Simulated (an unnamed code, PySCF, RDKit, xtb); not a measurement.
# Solving Al2SiH5OF, step by step, part 2 of 2

Only the formula Al2SiH5OF is given. Aim: find the structure of lowest free energy at 298.15 K, then its properties.

xtb, the unnamed code and PySCF; isolated molecules. Earlier steps stand in the parts before.

### Step 11. c797a at MP2/def2-TZVPP

Input file input.yaml:

```yaml
crystal:
  periodic: [false, false, false]
  atoms:
    - {symbol: Al, position_ang: [0.382924, 1.419963, -0.568014]}
    - {symbol: Al, position_ang: [-0.813162, -1.714427, -1.059505]}
    - {symbol: F, position_ang: [0.836339, 2.247689, -1.942250]}
    - {symbol: O, position_ang: [-0.222469, -0.145629, -0.755693]}
    - {symbol: Si, position_ang: [0.626830, 2.515535, 1.585982]}
    - {symbol: H, position_ang: [-0.154149, 3.792148, 1.621547]}
    - {symbol: H, position_ang: [2.062531, 2.850176, 1.847134]}
    - {symbol: H, position_ang: [0.140929, 1.635441, 2.694124]}
    - {symbol: H, position_ang: [-2.368035, -1.892200, -1.304030]}
    - {symbol: H, position_ang: [0.221531, -2.913857, -1.061596]}
basis:
  gaussian:
    orbitals: def2-TZVPP
magnetization:
  spin_polarized: false
correlation:
  method: mp2
  frozen_orbitals: {O: 1, F: 1, Al: 5, Si: 5, H: 0}
```

Run with:

```console
$ dft run input.yaml --threads 2 --pin off --max-ram 4350MiB --events-out events.jsonl --progress --plain --runs-dir runs
```

Output (excerpt; [...] marks lines left out):

```text
Warning: RAYON_NUM_THREADS=2 ignored (pool sized by the plan → 2); use --threads N
Functional definition: HF
  name "HF"
[...]
1534 factors; integrals over basis functions are off by at most 1.7e-3 eV
[...]
mean field -25858.42528687 eV, -950.2796018224 hartree, gradient 1.1e-6 eV, S^2 0.000000; 0 other end points of the search recorded, 0 dependent functions left out
17 core orbitals not correlated: weight in the atoms' cores, before any rotation towards them, 1.000 or more for the frozen orbitals, at most 0.000 for the correlated occupied ones
reference -25858.42528687 eV, -950.2796018224 hartree; 14, 14 occupied and 227, 227 virtual orbitals, 1534 factors
second order -20.82905242 eV of doubles, -0.00000000 eV of singles
Total energy: -25879.25433930 eV, -951.0450553806 hartree
```

It took 7.5 s on 2 threads of Intel Xeon Platinum 8488C (Sapphire Rapids), shared host; peak memory 0.61 GiB.

### Step 12. c561a at CCSD(T)/def2-SVP

Input file input.yaml:

```yaml
crystal:
  periodic: [false, false, false]
  atoms:
    - {symbol: Al, position_ang: [3.501605, 1.276142, -0.157985]}
    - {symbol: Al, position_ang: [1.398671, -0.226979, 2.036668]}
    - {symbol: F, position_ang: [3.683248, 0.550139, -1.642588]}
    - {symbol: O, position_ang: [2.471495, 0.559192, 0.969856]}
    - {symbol: Si, position_ang: [-0.975998, 0.373795, 1.974061]}
    - {symbol: H, position_ang: [4.293783, 2.598410, 0.127988]}
    - {symbol: H, position_ang: [2.018492, -1.303006, 3.027107]}
    - {symbol: H, position_ang: [-1.426281, 0.911472, 3.300079]}
    - {symbol: H, position_ang: [-1.270908, 1.412268, 0.935428]}
    - {symbol: H, position_ang: [-1.825475, -0.826193, 1.678062]}
basis:
  gaussian:
    orbitals: def2-SVP
correlation:
  method: ccsd_t
  frozen_orbitals: {O: 1, F: 1, Al: 5, Si: 5, H: 0}
```

Run with:

```console
$ dft run input.yaml --threads 2 --pin off --max-ram 4350MiB --events-out events.jsonl --progress --plain --runs-dir runs
```

Output (excerpt; [...] marks lines left out):

```text
Warning: RAYON_NUM_THREADS=2 ignored (pool sized by the plan → 2); use --threads N
[... 2 set-up lines as earlier in the session ...]
[...]
995 factors; integrals over basis functions are off by at most 1.2e-3 eV
[...]
mean field -25844.81044355 eV, -949.7792655587 hartree, gradient 1.8e-6 eV, S^2 0.000000; 0 other end points of the search recorded, 0 dependent functions left out
17 core orbitals not correlated: weight in the atoms' cores, before any rotation towards them, 1.000 or more for the frozen orbitals, at most 0.000 for the correlated occupied ones
reference -25844.81044355 eV, -949.7792655587 hartree; 14, 14 occupied and 76, 76 virtual orbitals, 995 factors
second order -16.12757118 eV of doubles, -0.00000000 eV of singles
cycle   1  -16.75376964 eV  change   -6.3e-1 eV  update   1.1e-1
[...]
cycle  10  -17.39684279 eV  change   -1.6e-5 eV  update   1.1e-5
perturbative correction -0.34126866 eV, -0.0125413920 hartree
Total energy: -25862.54855500 eV, -950.4311291312 hartree
```

Run time: 6 s. Hardware: 2 threads of Intel Xeon Platinum 8488C (Sapphire Rapids), shared host; peak memory 0.43 GiB.

### Step 13. Free energies and the winner

Energies in kcal/mol from c797a; G adds the thermal terms to the CCSD(T)/def2-SVP + MP2/def2-TZVPP - MP2/def2-SVP energy. The columns left of the relaxed level are at the tight-binding geometries.

| label | SMILES | spin | GFN2-xTB | HF/STO-3G | r2SCAN-D4/def2-SVP | PBE0-D3(BJ)/def2-SVP | HF/def2-SVP | MP2/def2-SVP | CCSD(T)/def2-SVP + MP2/def2-TZVPP - MP2/def2-SVP | G | share at equilibrium | T1 |
| --- | --- | --- | --- | --- | --- | --- | --- | --- | --- | --- | --- | --- |
| c797a | [F][Al]([SiH3])[O][AlH2] | singlet | 0.0 | 0.0 | 0.0 | 0.0 | 0.0 | 0.0 | 0.0 | 0.0 | 63.4 % | 0.015 |
| c561a | [F][AlH][O][AlH][SiH3] | singlet | 4.8 | 1.6 | 1.2 | 0.9 | 0.9 | 0.9 | 0.7 | 0.3 | 36.6 % | 0.015 |
| c503a | [F][Al]1[AlH2][O]1[SiH3] ‡ | singlet | 5.1 | 30.2 | 17.4 | 15.2 | 19.3 | 16.8 | 15.4 | 17.7 | < 0.1 % | 0.014 |

‡ marks the bonded skeleton alone, with all bonds drawn single: no Lewis structure was assigned that passes a check against the bond lengths.

Lowest found: c797a, `[F][Al]([SiH3])[O][AlH2]`, a singlet of point group C1. Bond lengths: Al1–F3 1.667 Å, Al1–O4 1.689 Å, Al2–O4 1.704 Å, Al1–Si5 2.429 Å, Si5–H6 1.497 Å, Si5–H7 1.497 Å, Si5–H8 1.496 Å, Al2–H9 1.584 Å, Al2–H10 1.584 Å. Some angles: F3–Al1–O4 117.8°, F3–Al1–Si5 118.7°, O4–Al1–Si5 123.5°, Al1–O4–Al2 176.1°, O4–Al2–H9 118.1°, O4–Al2–H10 118.1°, Al1–Si5–H6 110.7°, Al1–Si5–H7 110.6°, Al1–Si5–H8 111.0°, H9–Al2–H10 123.8°.

```xyz
10

Al    0.3829    1.4200   -0.5680
Al   -0.8132   -1.7144   -1.0595
F     0.8363    2.2477   -1.9423
O    -0.2225   -0.1456   -0.7557
Si    0.6268    2.5155    1.5860
H    -0.1541    3.7921    1.6215
H     2.0625    2.8502    1.8471
H     0.1409    1.6354    2.6941
H    -2.3680   -1.8922   -1.3040
H     0.2215   -2.9139   -1.0616
```

### Step 14. Density, orbitals and dipole (PBE0/def2-TZVPD)

Input file input.yaml:

```yaml
crystal:
  periodic: [false, false, false]
  atoms:
    - {symbol: Al, position_ang: [0.382924, 1.419963, -0.568014]}
    - {symbol: Al, position_ang: [-0.813162, -1.714427, -1.059505]}
    - {symbol: F, position_ang: [0.836339, 2.247689, -1.942250]}
    - {symbol: O, position_ang: [-0.222469, -0.145629, -0.755693]}
    - {symbol: Si, position_ang: [0.626830, 2.515535, 1.585982]}
    - {symbol: H, position_ang: [-0.154149, 3.792148, 1.621547]}
    - {symbol: H, position_ang: [2.062531, 2.850176, 1.847134]}
    - {symbol: H, position_ang: [0.140929, 1.635441, 2.694124]}
    - {symbol: H, position_ang: [-2.368035, -1.892200, -1.304030]}
    - {symbol: H, position_ang: [0.221531, -2.913857, -1.061596]}
basis:
  gaussian: {orbitals: def2-TZVPD}
hamiltonian: {xc: {name: PBE0}}
output: {forces: true, orbitals: {seedname: orbitals}}
```

Run with:

```console
$ dft run input.yaml --threads 2 --pin off --max-ram 4350MiB --events-out events.jsonl --progress --plain --runs-dir runs
```

Output (excerpt; [...] marks lines left out):

```text
Warning: RAYON_NUM_THREADS=2 ignored (pool sized by the plan → 2); use --threads N
[... 2 set-up lines as earlier in the session ...]
[...]
1520 factors; their error is unknown
[...]
mean field -25909.92182345 eV, -952.1720646360 hartree, gradient 4.9e-5 eV, S^2 0.000000; 0 other end points of the search recorded, 0 dependent functions left out
[...]
reference -25909.92187492 eV, -952.1720665273 hartree; 31, 31 occupied and 223, 223 virtual orbitals, 1520 factors
[...]
Atom 5 at    -0.154149     3.792148     1.621547 Å, force     0.071940    -0.121585    -0.001741 eV/Å
Atom 6 at     2.062531     2.850176     1.847134 Å, force    -0.135483    -0.033451    -0.023374 eV/Å
Atom 7 at     0.140929     1.635441     2.694124 Å, force     0.047017     0.087249    -0.099800 eV/Å
Atom 8 at    -2.368035    -1.892200    -1.304030 Å, force     0.043458     0.004496     0.007267 eV/Å
Atom 9 at     0.221531    -2.913857    -1.061596 Å, force    -0.029758     0.033421     0.000326 eV/Å
Dipole moment:    -0.088075    -0.164368     0.246405 e Å
```

Run time: 9.3 s. Hardware: 2 threads of Intel Xeon Platinum 8488C (Sapphire Rapids), shared host; peak memory 0.85 GiB.

### Step 15. Frequencies after a tight-binding relaxation (GFN2-xTB)

Input file start.xyz:

```xyz
10
c797a
Al     0.382924     1.419963    -0.568014
Al    -0.813162    -1.714427    -1.059505
F      0.836339     2.247689    -1.942250
O     -0.222469    -0.145629    -0.755693
Si     0.626830     2.515535     1.585982
H     -0.154149     3.792148     1.621547
H      2.062531     2.850176     1.847134
H      0.140929     1.635441     2.694124
H     -2.368035    -1.892200    -1.304030
H      0.221531    -2.913857    -1.061596
```

Run with:

```console
$ xtb start.xyz --gfn 2 --ohess tight
```

Output (excerpt; [...] marks lines left out):

```text
[...]
         ::                     SUMMARY                     ::
         :::::::::::::::::::::::::::::::::::::::::::::::::::::
         :: total energy             -15.444227791856 Eh    ::
         :: gradient norm              0.000199901730 Eh/a0 ::
         :: HOMO-LUMO gap              3.849648445902 eV    ::
         ::.................................................::
         :: SCC energy               -15.529080082988 Eh    ::
         :: -> isotropic ES            0.091698041246 Eh    ::
         :: -> anisotropic ES          0.007773167305 Eh    ::
         :: -> anisotropic XC         -0.006502540622 Eh    ::
         :: -> dispersion             -0.005484797257 Eh    ::
         :: repulsion energy           0.084852291133 Eh    ::
         :: add. restraining           0.000000000000 Eh    ::
         :: total charge               0.000000000000 e     ::
         :::::::::::::::::::::::::::::::::::::::::::::::::::::
[...]
          | TOTAL ENERGY              -15.444227791855 Eh   |
          | TOTAL ENTHALPY            -15.391963389334 Eh   |
          | TOTAL FREE ENERGY         -15.436801989804 Eh   |
          | GRADIENT NORM               0.000199937466 Eh/α |
[...]
```

### Step 16. Electronic excitations (TD-PBE0/def2-SVPD)

An in-house driver calls PySCF's response routines at TD-PBE0/def2-SVPD; it has no typed input.

Output:

```text
coarse grid: 10144 points
cycle   1  E = -951.3721535127  dE = -3.271e-02  |g| = 9.960e-01  |ddm| = 6.594e+00
cycle   2  E = -950.6886929154  dE =  6.835e-01  |g| = 2.047e+00  |ddm| = 4.391e+00
cycle   3  E = -951.5581351803  dE = -8.694e-01  |g| = 1.887e-01  |ddm| = 2.399e+00
cycle   4  E = -951.5624780001  dE = -4.343e-03  |g| = 1.401e-01  |ddm| = 3.722e-01
cycle   5  E = -951.5657768098  dE = -3.299e-03  |g| = 9.082e-03  |ddm| = 1.408e-01
cycle   6  E = -951.5658067051  dE = -2.990e-05  |g| = 1.636e-03  |ddm| = 6.058e-02
cycle   7  E = -951.5658076091  dE = -9.040e-07  |g| = 4.032e-04  |ddm| = 7.299e-03
final grid: 85384 points
cycle   8  E = -951.6977054016  dE = -6.868e-06  |g| = 6.590e-03  |ddm| = 4.705e-02
cycle   9  E = -951.6976849486  dE =  2.045e-05  |g| = 1.222e-02  |ddm| = 1.743e-02
cycle  10  E = -951.6977137830  dE = -2.883e-05  |g| = 2.588e-04  |ddm| = 1.206e-02
cycle  11  E = -951.6977137918  dE = -8.759e-09  |g| = 1.718e-04  |ddm| = 5.747e-04
cycle  12  E = -951.6977137966  dE = -4.827e-09  |g| = 3.250e-05  |ddm| = 1.812e-04
cycle  13  E = -951.6977137968  dE = -1.969e-10  |g| = 6.486e-06  |ddm| = 9.189e-05
converged SCF energy = -951.6977137968

Static polarisability (au): isotropic 86.018, principal 76.822 78.009 103.223

Singlet excitations
state   eV       nm        f      main configurations
  1   5.6531    219.3   0.00002   H-1->L+1 0.99
  2   6.0923    203.5   0.05712   H->L 0.95
  3   6.3303    195.9   0.04035   H-1->L 0.68, H->L+1 0.28
  4   6.3641    194.8   0.00205   H->L+1 0.70, H-1->L 0.28
  5   6.5836    188.3   0.01139   H-1->L+2 0.93
  6   6.6375    186.8   0.38725   H->L+2 0.94
  7   7.1834    172.6   0.00059   H-2->L 0.93
  8   7.2384    171.3   0.07372   H->L+3 0.86

Triplet excitations (Tamm-Dancoff, eV): 4.8389 5.1564 5.8294
```

The roots found:

| excited state | energy (eV) | strength |
| --- | --- | --- |
| 1 | 5.653 | 0.0000 |
| 2 | 6.092 | 0.0571 |
| 3 | 6.330 | 0.0403 |
| 4 | 6.364 | 0.0021 |
| 5 | 6.584 | 0.0114 |
| 6 | 6.638 | 0.3872 |
| 7 | 7.183 | 0.0006 |
| 8 | 7.238 | 0.0737 |

### Step 17. NMR shieldings (GIAO PBE0/pcSseg-1)

An in-house driver calls PySCF's response routines at GIAO PBE0/pcSseg-1; it has no typed input.

Output:

```text
coarse grid: 10144 points
cycle   1  E = -951.7767202531  dE = -3.161e-03  |g| = 1.062e+00  |ddm| = 2.906e+00
cycle   2  E = -951.0866757452  dE =  6.900e-01  |g| = 2.109e+00  |ddm| = 2.029e+00
cycle   3  E = -951.9693952093  dE = -8.827e-01  |g| = 2.266e-01  |ddm| = 1.544e+00
cycle   4  E = -951.9765526865  dE = -7.157e-03  |g| = 1.444e-01  |ddm| = 2.359e-01
cycle   5  E = -951.9795996876  dE = -3.047e-03  |g| = 1.121e-02  |ddm| = 7.882e-02
cycle   6  E = -951.9796326805  dE = -3.299e-05  |g| = 2.418e-03  |ddm| = 1.628e-02
cycle   7  E = -951.9796337993  dE = -1.119e-06  |g| = 3.933e-04  |ddm| = 2.696e-03
final grid: 85384 points
cycle   8  E = -952.0234535797  dE = -9.701e-06  |g| = 7.318e-03  |ddm| = 9.254e-03
cycle   9  E = -952.0234319035  dE =  2.168e-05  |g| = 1.318e-02  |ddm| = 1.120e-02
cycle  10  E = -952.0234626999  dE = -3.080e-05  |g| = 3.992e-04  |ddm| = 7.545e-03
cycle  11  E = -952.0234627236  dE = -2.371e-08  |g| = 1.392e-04  |ddm| = 3.717e-04
cycle  12  E = -952.0234627262  dE = -2.597e-09  |g| = 5.415e-05  |ddm| = 1.124e-04
cycle  13  E = -952.0234627266  dE = -4.211e-10  |g| = 8.080e-06  |ddm| = 3.855e-05
converged SCF energy = -952.0234627266

GIAO shielding tensors (ppm)
atom      isotropic    diamagn.    paramagn.     s11        s22        s33       span
  0 Al     442.956     793.604    -350.649    395.099    416.795    516.972    121.873
  1 Al     383.593     793.661    -410.068    316.863    376.788    457.127    140.264
  2 F      306.232     468.901    -162.670    198.722    298.036    421.937    223.215
  3 O      189.567     397.280    -207.713    111.150    178.871    278.680    167.530
  4 Si     487.675     880.801    -393.126    472.666    483.237    507.123     34.457
  5 H       28.044      28.477      -0.434     25.029     25.632     33.470      8.441
  6 H       28.040      28.775      -0.735     25.039     25.631     33.450      8.411
  7 H       28.207      30.209      -2.003     24.957     26.227     33.436      8.479
  8 H       26.587      28.086      -1.500     23.348     24.584     31.828      8.479
  9 H       26.586      28.275      -1.689     23.347     24.588     31.824      8.477
```

Isotropic shieldings, averaged over atoms that the bond graph makes equivalent (absolute, not shifts):

| atoms | shielding (ppm) |
| --- | --- |
| Al1 | 443.0 |
| Al2 | 383.6 |
| F3 | 306.2 |
| O4 | 189.6 |
| Si5 | 487.7 |
| H6, H7, H8 | 28.10 |
| H9, H10 | 26.59 |

### Step 18. The cation at the same geometry (PBE0/def2-TZVPD)

input.yaml: that of step 14 with these lines changed.

```diff
@@ -15,3 +15,4 @@
   gaussian: {orbitals: def2-TZVPD}
-hamiltonian: {xc: {name: PBE0}}
-output: {forces: true, orbitals: {seedname: orbitals}}
+total_charge: 1
+magnetization: {spin_polarized: true, initial_magnetization: 1}
+hamiltonian: {xc: pbe0}
```

Run with:

```console
$ dft run input.yaml --threads 2 --pin off --max-ram 4350MiB --events-out events.jsonl --progress --plain --runs-dir runs
```

Output (excerpt; [...] marks lines left out):

```text
Warning: RAYON_NUM_THREADS=2 ignored (pool sized by the plan → 2); use --threads N
[... 2 set-up lines as earlier in the session ...]
[...]
1520 factors; their error is unknown
[...]
mean field -25899.89469892 eV, -951.8035746063 hartree, gradient 3.2e-5 eV, S^2 0.757618; 3 other end points of the search recorded, 0 dependent functions left out
reference -25899.89474678 eV, -951.8035763651 hartree; 31, 30 occupied and 223, 224 virtual orbitals, 1520 factors
Total energy: -25899.89474678 eV, -951.8035763651 hartree
```

Run time: 31 s. Hardware: 2 threads of Intel Xeon Platinum 8488C (Sapphire Rapids), shared host; peak memory 1 GiB.

Difference from the parent: 10.03 eV.

### Step 19. The anion at the same geometry (PBE0/def2-TZVPD)

Input file input.yaml:

```yaml
crystal:
  periodic: [false, false, false]
  atoms:
    - symbol: Al
      position_ang: [0.382924, 1.419963, -0.568014]
    - symbol: Al
      position_ang: [-0.813162, -1.714427, -1.059505]
    - symbol: F
      position_ang: [0.836339, 2.247689, -1.942250]
    - symbol: O
      position_ang: [-0.222469, -0.145629, -0.755693]
    - symbol: Si
      position_ang: [0.626830, 2.515535, 1.585982]
    - symbol: H
      position_ang: [-0.154149, 3.792148, 1.621547]
    - symbol: H
      position_ang: [2.062531, 2.850176, 1.847134]
    - symbol: H
      position_ang: [0.140929, 1.635441, 2.694124]
    - symbol: H
      position_ang: [-2.368035, -1.892200, -1.304030]
    - symbol: H
      position_ang: [0.221531, -2.913857, -1.061596]
basis:
  gaussian: {orbitals: def2-TZVPD}
total_charge: -1
magnetization: {spin_polarized: true, initial_magnetization: 1}
hamiltonian: {xc: {name: PBE0}}
scf: {lower_state_search: "off"}
```

Run with:

```console
$ dft run input.yaml --threads 2 --pin off --max-ram 4350MiB --events-out events.jsonl --progress --plain --runs-dir runs
```

Output (excerpt; [...] marks lines left out):

```text
Warning: RAYON_NUM_THREADS=2 ignored (pool sized by the plan → 2); use --threads N
[... 2 set-up lines as earlier in the session ...]
[...]
1520 factors; their error is unknown
[...]
mean field -25909.85935531 eV, -952.1697689740 hartree, gradient 2.4e-6 eV, S^2 0.755071; 0 other end points of the search recorded, 0 dependent functions left out
reference -25909.85941711 eV, -952.1697712452 hartree; 32, 31 occupied and 222, 223 virtual orbitals, 1520 factors
Total energy: -25909.85941711 eV, -952.1697712452 hartree
Checks for a lower state left out: stability, starts, cluster_reference, orbital_swaps, neighbouring_geometries, increment
```

It took 14 s on 2 threads of Intel Xeon Platinum 8488C (Sapphire Rapids), shared host; peak memory 0.91 GiB.

Parent less the species with the added electron: -0.06 eV. The extra electron isn't bound at this geometry, so the number measures the basis, not the molecule.

### Step 20. The triplet at the same geometry (PBE0/def2-TZVPD)

Input file input.yaml:

```yaml
crystal:
  periodic: [false, false, false]
  atoms:
    - {symbol: Al, position_ang: [0.382924, 1.419963, -0.568014]}
    - {symbol: Al, position_ang: [-0.813162, -1.714427, -1.059505]}
    - {symbol: F, position_ang: [0.836339, 2.247689, -1.942250]}
    - {symbol: O, position_ang: [-0.222469, -0.145629, -0.755693]}
    - {symbol: Si, position_ang: [0.626830, 2.515535, 1.585982]}
    - {symbol: H, position_ang: [-0.154149, 3.792148, 1.621547]}
    - {symbol: H, position_ang: [2.062531, 2.850176, 1.847134]}
    - {symbol: H, position_ang: [0.140929, 1.635441, 2.694124]}
    - {symbol: H, position_ang: [-2.368035, -1.892200, -1.304030]}
    - {symbol: H, position_ang: [0.221531, -2.913857, -1.061596]}
basis:
  gaussian: {orbitals: def2-TZVPD}
magnetization: {spin_polarized: true, initial_magnetization: 2}
hamiltonian: {xc: {name: PBE0}}
```

Run with:

```console
$ dft run input.yaml --threads 2 --pin off --max-ram 4350MiB --events-out events.jsonl --progress --plain --runs-dir runs
```

Output (excerpt; [...] marks lines left out):

```text
Warning: RAYON_NUM_THREADS=2 ignored (pool sized by the plan → 2); use --threads N
[... 2 set-up lines as earlier in the session ...]
[...]
1520 factors; their error is unknown
[...]
mean field -25905.17620005 eV, -951.9976661926 hartree, gradient 5.1e-5 eV, S^2 2.004065; 4 other end points of the search recorded, 0 dependent functions left out
reference -25905.17625427 eV, -951.9976681852 hartree; 32, 30 occupied and 222, 224 virtual orbitals, 1520 factors
Total energy: -25905.17625427 eV, -951.9976681852 hartree
```

Run time: 23 s. Hardware: 2 threads of Intel Xeon Platinum 8488C (Sapphire Rapids), shared host; peak memory 1.1 GiB.

It lies 4.75 eV above the singlet.

### Step 21. What came out

What follows sums up all 2 parts.

| quantity | value |
| --- | --- |
| lowest structure found | [F][Al]([SiH3])[O][AlH2], singlet, C1 |
| next finalist | [F][AlH][O][AlH][SiH3], singlet, 0.3 kcal/mol higher in G |
| share at equilibrium, among the finalists | 63.4 % |
| funnel | 62 starts, 56 minima at GFN2-xTB, 15 screening runs, 5 rescued, 5 relaxed, 3 ranked |
| harmonic wavenumbers, lowest and highest (PBE0-D3(BJ)/def2-SVP) | 23 and 2228 cm⁻¹ |
| rotational constants, same geometry | 0.1186, 0.03651, 0.02857 cm⁻¹ |
| dipole moment (PBE0/def2-TZVPD) | 1.48 D |
| HOMO energy (PBE0/def2-TZVPD) | -8.29 eV |
| LUMO energy (PBE0/def2-TZVPD) | -1.21 eV |
| HOMO–LUMO gap (PBE0/def2-TZVPD) | 7.08 eV |
| lowest excitation (TD-PBE0/def2-SVPD) | 5.65 eV (f = 0.000) |
| strongest of the states computed, same level | 6.64 eV (f = 0.387) |
| lowest triplet excitation, same level, Tamm-Dancoff | 4.84 eV |
| vertical ionisation energy | 10.03 eV |
| vertical electron affinity | -0.06 eV (unbound: the value depends on the basis) |
| vertical triplet less singlet | +4.75 eV |

The search ends on `[F][Al]([SiH3])[O][AlH2]`. Its margin of 0.3 kcal/mol is inside the likely error of CCSD(T)/def2-SVP + MP2/def2-TZVPP - MP2/def2-SVP with harmonic terms (about 1.5 kcal/mol), so the order of the first two is not settled. HF/STO-3G, r2SCAN-D4/def2-SVP, PBE0-D3(BJ)/def2-SVP, HF/def2-SVP and MP2/def2-SVP already put its bonding pattern lowest among the structures in one piece; GFN2-xTB favours the singlet [F][AlH]1[H][AlH2]2[SiH][O]12 ‡ (c949a, not a finalist). 2 minima inside the window were never screened. The search is not exhaustive (a finite list of starts, one conformer a finalist), so a lower isomer can't be ruled out. Patterns outside the rules of the enumeration were met only by chance.

‡ marks the bonded skeleton alone, with all bonds drawn single: no Lewis structure was assigned that passes a check against the bond lengths.
